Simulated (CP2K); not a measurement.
# B2Cl4 (SMILES ClB(Cl)B(Cl)Cl): IPEA1-xTB

What is the energy difference between two shapes of B2Cl4 at IPEA1-xTB? 

The results are computed with CP2K 2026.2.

3 further runs of the same task are left out: 1 that didn't finish, 2 set aside as unsound or not needed.

**1. Starting point**

B2Cl4: 6 atoms, total charge 0, spin state singlet. As SMILES, `ClB(Cl)B(Cl)Cl`. Geometry: relaxed at GFN2-xTB.

Bond lengths: Cl1–B2 1.719 Å, B2–Cl3 1.720 Å, B2–B4 1.709 Å, B4–Cl5 1.720 Å, B4–Cl6 1.719 Å. Angles: Cl1–B2–Cl3 116.7°, Cl1–B2–B4 121.7°, Cl3–B2–B4 121.6°, B2–B4–Cl5 121.6°, B2–B4–Cl6 121.7°, Cl5–B4–Cl6 116.7°.

**2. A single-point energy at IPEA1-xTB**

mol.inp reads:

```
&GLOBAL
    PROJECT mol
    RUN_TYPE ENERGY
    PRINT_LEVEL MEDIUM
&END GLOBAL

&FORCE_EVAL
    METHOD QUICKSTEP
    &DFT
        CHARGE 0
        MULTIPLICITY 1
        &QS
            METHOD XTB
            EPS_DEFAULT 1.0E-10
            &XTB
                GFN_TYPE TBLITE
                &TBLITE
                    METHOD IPEA1
                &END TBLITE
                CHECK_ATOMIC_CHARGES F
            &END XTB
        &END QS
        &POISSON
            PERIODIC NONE
            POISSON_SOLVER ANALYTIC
        &END POISSON
        ! SCF settings
        &SCF
            SCF_GUESS ATOMIC
            EPS_SCF 1.0E-07
            MAX_SCF 150
            ADDED_MOS 8
            &DIAGONALIZATION
                ALGORITHM STANDARD
            &END DIAGONALIZATION
            &MIXING
                METHOD DIRECT_P_MIXING
                ALPHA 0.4
            &END MIXING
        &END SCF
        &PRINT
            &MOMENTS
                PERIODIC F
                REFERENCE COM
                MAX_MOMENT 1
            &END MOMENTS
            &MO ON
                ENERGIES T
                OCCUPATION_NUMBERS T
                NDIGITS 6
                &EACH
                    QS_SCF 0
                &END EACH
                ADD_LAST NUMERIC
            &END MO
            &HIRSHFELD OFF
            &END HIRSHFELD
        &END PRINT
    &END DFT
    &SUBSYS
        ! box in angstrom
        &CELL
            ABC [angstrom] 15.6 14.9 14.9
            PERIODIC NONE
        &END CELL
        &COORD
            Cl    -1.776690    -1.364450     0.460390
            B     -0.197210    -0.685080     0.470950
            Cl     0.973250    -1.465630     1.460180
            B      0.194260     0.690230    -0.464470
            Cl     1.778970     1.358440    -0.466490
            Cl    -0.972580     1.466490    -1.460560
        &END COORD
        &TOPOLOGY
            &CENTER_COORDINATES
            &END CENTER_COORDINATES
        &END TOPOLOGY
    &END SUBSYS
&END FORCE_EVAL
```

Started as:

```sh
$ OMP_NUM_THREADS=1 cp2k.psmp -i mol.inp -o mol.out
```

Output:

```text
CP2K| version string:                                       CP2K version 2026.2
[...]
 GLOBAL| Method name                                                        CP2K
[...]
 GLOBAL| Run type                                                         ENERGY
[...]
                             - Atoms:                                          6
[...]
                             - Spherical basis functions:                     46
[...]
 Number of electrons:                                                         34
[...]
  *** SCF run converged in    12 steps ***
[...]
  Fermi energy:                                                -0.38889371460832
[...]
 TB_DIPOLE| Moment [Debye]         -0.00514383       0.00217007       0.00139641
 TB_DIPOLE| Derivative [a.u.]       0.00000000       0.00000000       0.00000000
[...]
 ENERGY| Total FORCE_EVAL ( QS ) energy [hartree]            -20.794119077156346
[...]
```

Run time: 0.49 s. Hardware: 1 thread of Arm Neoverse N1, shared host; peak memory 0.14 GiB.

**3. The distorted shape at the same level**

gas.inp reads:

```
&GLOBAL
 PROJECT gas
 RUN_TYPE ENERGY
 PRINT_LEVEL MEDIUM
&END GLOBAL

&FORCE_EVAL
 METHOD QS
 &DFT
  CHARGE 0
  MULTIPLICITY 1
  # Quickstep
  &QS
   METHOD XTB
   EPS_DEFAULT 1.0E-10
   &XTB
    GFN_TYPE TBLITE
    &TBLITE
     METHOD IPEA1
    &END TBLITE
    CHECK_ATOMIC_CHARGES F
   &END XTB
  &END QS
  &POISSON
   PERIODIC NONE
   POISSON_SOLVER ANALYTIC
  &END POISSON
  # self-consistent field
  &SCF
   SCF_GUESS ATOMIC
   EPS_SCF 1.0E-07
   MAX_SCF 150
   ADDED_MOS 8
   &DIAGONALIZATION
    ALGORITHM STANDARD
   &END DIAGONALIZATION
   &MIXING
    METHOD DIRECT_P_MIXING
    ALPHA 0.4
   &END MIXING
  &END SCF
  &PRINT
   &MOMENTS
    PERIODIC F
    REFERENCE COM
    MAX_MOMENT 1
   &END MOMENTS
   &MO ON
    ENERGIES T
    OCCUPATION_NUMBERS T
    NDIGITS 6
    &EACH
     QS_SCF 0
    &END EACH
    ADD_LAST NUMERIC
   &END MO
   &HIRSHFELD OFF
   &END HIRSHFELD
  &END PRINT
 &END DFT
 # atoms, cell and kinds
 &SUBSYS
  # box in angstrom
  &CELL
   ABC [angstrom] 15.6 14.9 14.9
   PERIODIC NONE
  &END CELL
  &COORD
   Cl    -1.714787    -1.334718     0.435082
   B     -0.155083    -0.769981     0.485681
   Cl     1.008986    -1.429585     1.443977
   B      0.254160     0.666859    -0.496757
   Cl     1.872214     1.358465    -0.517782
   Cl    -0.862409     1.438302    -1.502708
  &END COORD
  &TOPOLOGY
   &CENTER_COORDINATES
   &END CENTER_COORDINATES
  &END TOPOLOGY
 &END SUBSYS
&END FORCE_EVAL
```

Started as:

```sh
$ OMP_NUM_THREADS=1 cp2k.psmp -i gas.inp -o gas.out
```

Output:

```text
CP2K| version string:                                       CP2K version 2026.2
[...]
 GLOBAL| Method name                                                        CP2K
[...]
 GLOBAL| Run type                                                         ENERGY
[...]
                             - Atoms:                                          6
[...]
                             - Spherical basis functions:                     46
[...]
 Number of electrons:                                                         34
[...]
  *** SCF run converged in    12 steps ***
[...]
  Fermi energy:                                                -0.37537453704584
[...]
 TB_DIPOLE| Moment [Debye]         -0.41989218      -0.52302390       0.27641904
 TB_DIPOLE| Derivative [a.u.]       0.00000000       0.00000000       0.00000000
[...]
 ENERGY| Total FORCE_EVAL ( QS ) energy [hartree]            -20.786477855183144
[...]
```

It took 0.46 s on 1 thread of Arm Neoverse N1, shared host; peak memory 0.14 GiB.

**4. Summary of results**

Level: IPEA1-xTB.

| quantity | value |
| --- | --- |
| first shape: total energy | -20.79412 Eh |
| first shape: dipole moment (from atomic charges alone) | 0.01 D |
| first shape: HOMO energy | -13.10 eV |
| first shape: LUMO energy | -9.70 eV |
| first shape: HOMO–LUMO gap | 3.39 eV |
| distorted shape: total energy | -20.78648 Eh |
| distorted shape: dipole moment (from atomic charges alone) | 0.73 D |
| distorted shape: HOMO energy | -12.85 eV |
| distorted shape: LUMO energy | -9.34 eV |
| distorted shape: HOMO–LUMO gap | 3.52 eV |
| energy change with the atoms displaced | 0.208 eV |

With the atoms displaced the energy rises by 0.21 eV (20.1 kJ/mol). The first shape isn't relaxed at this level, so the change isn't measured from a minimum. The dipole (distorted shape) comes from point charges on the atoms alone, without atomic dipoles, so it is partial.
